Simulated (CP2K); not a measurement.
**BGeNH3F (SMILES [F][GeH]1[BH][NH]1): IPEA1-xTB**

Aim: the energy difference between two shapes of BGeNH3F at IPEA1-xTB, from 2 runs. 

Program for the calculation: CP2K 2026.2.

## 1. The molecule

BGeNH3F: 7 atoms, total charge 0, spin state singlet. As SMILES, `[F][GeH]1[BH][NH]1`. Geometry: a rough force-field guess.

Bond lengths: F1–Ge2 1.763 Å, Ge2–B3 2.075 Å, Ge2–N4 1.882 Å, B3–N4 1.539 Å, Ge2–H5 1.563 Å, B3–H6 1.205 Å, N4–H7 1.008 Å. Some angles: F1–Ge2–B3 113.2°, F1–Ge2–N4 107.8°, B3–Ge2–N4 45.5°, Ge2–B3–N4 60.6°, Ge2–N4–B3 73.9°, F1–Ge2–H5 118.4°, B3–Ge2–H5 127.0°, N4–Ge2–H5 105.1°, Ge2–B3–H6 153.1°, N4–B3–H6 146.0°.

## 2. Energy and gradient at IPEA1-xTB

molecule.xyz

```xyz
7

F     -1.800500    -1.514000    -0.330000
Ge    -0.856600    -0.031900    -0.474800
B      0.410000     0.290300     1.137100
N      0.939600    -0.453700    -0.102000
H     -0.824200     0.697200    -1.857300
H      0.681900     0.758900     2.213300
H      1.511000     0.185200    -0.631900
```

molecule.inp

```
&FORCE_EVAL
    METHOD Quickstep
    &DFT
        CHARGE 0
        MULTIPLICITY 1
        &QS
            METHOD XTB
            EPS_DEFAULT 1.0E-10
            &XTB
                GFN_TYPE TBLITE
                &TBLITE
                    METHOD IPEA1
                &END
                CHECK_ATOMIC_CHARGES F
            &END
        &END
        &POISSON
            PERIODIC NONE
            POISSON_SOLVER ANALYTIC
        &END
        &SCF
            SCF_GUESS ATOMIC
            EPS_SCF 1.0E-06
            MAX_SCF 150
            ADDED_MOS 8
            &DIAGONALIZATION
                ALGORITHM STANDARD
            &END
            &MIXING
                METHOD DIRECT_P_MIXING
                ALPHA 0.4
            &END
        &END
        &PRINT
            &MOMENTS
                PERIODIC F
                REFERENCE COM
                MAX_MOMENT 1
            &END
            &MO ON
                ENERGIES T
                OCCUPATION_NUMBERS T
                NDIGITS 6
                &EACH
                    QS_SCF 0
                &END
                ADD_LAST NUMERIC
            &END
            &HIRSHFELD OFF
            &END
        &END
    &END
    &SUBSYS
        &CELL
            ABC [angstrom] 11.3 10.3 12.1
            PERIODIC NONE
        &END
        &TOPOLOGY
            COORD_FILE_NAME molecule.xyz
            COORD_FILE_FORMAT XYZ
            &CENTER_COORDINATES
            &END
        &END
    &END
    &PRINT
        &FORCES ON
        &END
    &END
&END
&GLOBAL
    PROJECT_NAME molecule
    RUN_TYPE ENERGY_FORCE
    PRINT_LEVEL MEDIUM
&END
```

On the command line:

```console
$ OMP_NUM_THREADS=1 cp2k.psmp -i molecule.inp > molecule.out 2>&1
```

Standard output:

```text
CP2K| version string:                                       CP2K version 2026.2
[...]
 GLOBAL| Method name                                                        CP2K
[...]
 GLOBAL| Run type                                                   ENERGY_FORCE
[...]
                             - Atoms:                                          7
[...]
                             - Spherical basis functions:                     30
[...]
 Number of electrons:                                                         22
[...]
  *** SCF run converged in    17 steps ***
[...]
  Fermi energy:                                                -0.37905436590253
[...]
 TB_DIPOLE| Moment [Debye]          2.57362961       2.80410450       0.51023052
 TB_DIPOLE| Derivative [a.u.]       0.00000000       0.00000000       0.00000000
[...]
 ENERGY| Total FORCE_EVAL ( QS ) energy [hartree]            -14.643226199499981
 FORCES| Atomic forces [hartree/bohr]
 FORCES|   Atom     x               y               z               |f|
 FORCES|      1  2.31440851E-03 -1.37334041E-02 -1.02230982E-02   1.72764178E-02
 FORCES|      2 -3.08158560E-02  5.79257027E-02  1.06213794E-02   6.64666662E-02
 FORCES|      3 -1.16955404E-03 -2.66747815E-02 -7.37849935E-02   7.84674270E-02
 FORCES|      4  1.04629456E-02  2.24523301E-02  7.50388150E-02   7.90215421E-02
 FORCES|      5 -4.71194963E-03 -2.45581718E-02  2.48928147E-02   3.52839694E-02
 FORCES|      6 -8.46148635E-04 -1.30631255E-02 -1.65992895E-02   2.11399533E-02
 FORCES|      7  2.47661542E-02 -2.34854978E-03 -9.94562783E-03   2.67916703E-02
 FORCES| Sum    -3.12250226E-17 -1.01481323E-16 -1.28369537E-16
 FORCES| Total atomic force                                       1.66589913E-16
[...]
```

Wall time 0.22 s (1 thread of Arm Neoverse V2, shared host).

## 3. The distorted shape at the same level

molecule.xyz

```xyz
7

F     -1.781207    -1.500058    -0.353460
Ge    -0.865117    -0.018074    -0.481794
B      0.394126     0.290697     1.104079
N      0.952892    -0.477180    -0.088254
H     -0.833644     0.716858    -1.854327
H      0.679023     0.792193     2.201112
H      1.541471     0.176698    -0.653514
```

mol.inp

```
&GLOBAL
   PROJECT mol
   RUN_TYPE ENERGY_FORCE
   PRINT_LEVEL MEDIUM
&END GLOBAL

&FORCE_EVAL
   METHOD Quickstep
   &DFT
      &QS
         METHOD XTB
         EPS_DEFAULT 1.0E-10
         &XTB
            GFN_TYPE TBLITE
            &TBLITE
               METHOD IPEA1
            &END TBLITE
            CHECK_ATOMIC_CHARGES F
         &END XTB
      &END QS
      # cluster boundary conditions
      &POISSON
         PERIODIC NONE
         POISSON_SOLVER ANALYTIC
      &END POISSON
      &SCF
         SCF_GUESS ATOMIC
         EPS_SCF 1.0E-06
         MAX_SCF 150
         ADDED_MOS 8
         &DIAGONALIZATION
            ALGORITHM STANDARD
         &END DIAGONALIZATION
         &MIXING
            METHOD DIRECT_P_MIXING
            ALPHA 0.4
         &END MIXING
      &END SCF
      # extra output
      &PRINT
         &MOMENTS
            PERIODIC F
            REFERENCE COM
            MAX_MOMENT 1
         &END MOMENTS
         &MO ON
            ENERGIES T
            OCCUPATION_NUMBERS T
            NDIGITS 6
            &EACH
               QS_SCF 0
            &END EACH
            ADD_LAST NUMERIC
         &END MO
         &HIRSHFELD OFF
         &END HIRSHFELD
      &END PRINT
   &END DFT
   &SUBSYS
      &CELL
         ABC 11.3 10.3 12.1
         PERIODIC NONE
      &END CELL
      &TOPOLOGY
         COORD_FILE_NAME molecule.xyz
         COORD_FILE_FORMAT XYZ
         &CENTER_COORDINATES
         &END CENTER_COORDINATES
      &END TOPOLOGY
   &END SUBSYS
   &PRINT
      &FORCES ON
      &END FORCES
   &END PRINT
&END FORCE_EVAL
```

On the command line:

```console
$ OMP_NUM_THREADS=1 cp2k.psmp mol.inp > mol.out
```

Standard output:

```text
CP2K| version string:                                       CP2K version 2026.2
[...]
 GLOBAL| Method name                                                        CP2K
[...]
 GLOBAL| Run type                                                   ENERGY_FORCE
[...]
                             - Atoms:                                          7
[...]
                             - Spherical basis functions:                     30
[...]
 Number of electrons:                                                         22
[...]
  *** SCF run converged in    17 steps ***
[...]
  Fermi energy:                                                -0.37747473954275
[...]
 TB_DIPOLE| Moment [Debye]          2.49750286       2.77375763       0.42704508
 TB_DIPOLE| Derivative [a.u.]       0.00000000       0.00000000       0.00000000
[...]
 ENERGY| Total FORCE_EVAL ( QS ) energy [hartree]            -14.648920365030532
 FORCES| Atomic forces [hartree/bohr]
 FORCES|   Atom     x               y               z               |f|
 FORCES|      1 -6.16367773E-04 -1.64558781E-02 -9.90238268E-03   1.92154369E-02
 FORCES|      2 -2.34322531E-02  5.53470807E-02  7.66425961E-03   6.05896914E-02
 FORCES|      3  1.09527577E-02 -1.73786030E-02 -4.70844228E-02   5.13704352E-02
 FORCES|      4  1.75854858E-02  4.57292220E-02  4.77588492E-02   6.84201632E-02
 FORCES|      5 -3.25849079E-03 -2.45587264E-02  2.25436672E-02   3.34957570E-02
 FORCES|      6 -5.47197708E-03 -2.01582628E-02 -3.06666544E-02   3.71044712E-02
 FORCES|      7  4.24084533E-03 -2.25248324E-02  9.68668375E-03   2.48834219E-02
 FORCES| Sum    -9.88792381E-17  2.08166817E-17 -9.02056208E-17
 FORCES| Total atomic force                                       1.35452914E-16
[...]
```

Run time: 0.22 s. Hardware: 1 thread of Arm Neoverse V2, shared host.

## 4. What came out

Level: IPEA1-xTB.

| quantity | value |
| --- | --- |
| first shape: total energy | -14.64323 Eh |
| first shape: dipole moment (from atomic charges alone) | 3.84 D |
| first shape: HOMO energy | -11.99 eV |
| first shape: LUMO energy | -9.42 eV |
| first shape: HOMO–LUMO gap | 2.57 eV |
| first shape: largest force on an atom | 4.063 eV/Å |
| distorted shape: total energy | -14.64892 Eh |
| distorted shape: dipole moment (from atomic charges alone) | 3.76 D |
| distorted shape: HOMO energy | -12.05 eV |
| distorted shape: LUMO energy | -9.38 eV |
| distorted shape: HOMO–LUMO gap | 2.67 eV |
| distorted shape: largest force on an atom | 3.518 eV/Å |
| energy change with the atoms displaced | -0.155 eV |

With the atoms displaced the energy falls by 0.15 eV (15.0 kJ/mol). The first shape isn't relaxed at this level, so the change isn't measured from a minimum. The largest force (first shape) is 4.06 eV/Å: the shape isn't a stationary point for this species at this level. The dipole (first shape) comes from point charges on the atoms alone, without atomic dipoles, so it is partial. The dipole (distorted shape) comes from point charges on the atoms alone, without atomic dipoles, so it is partial.
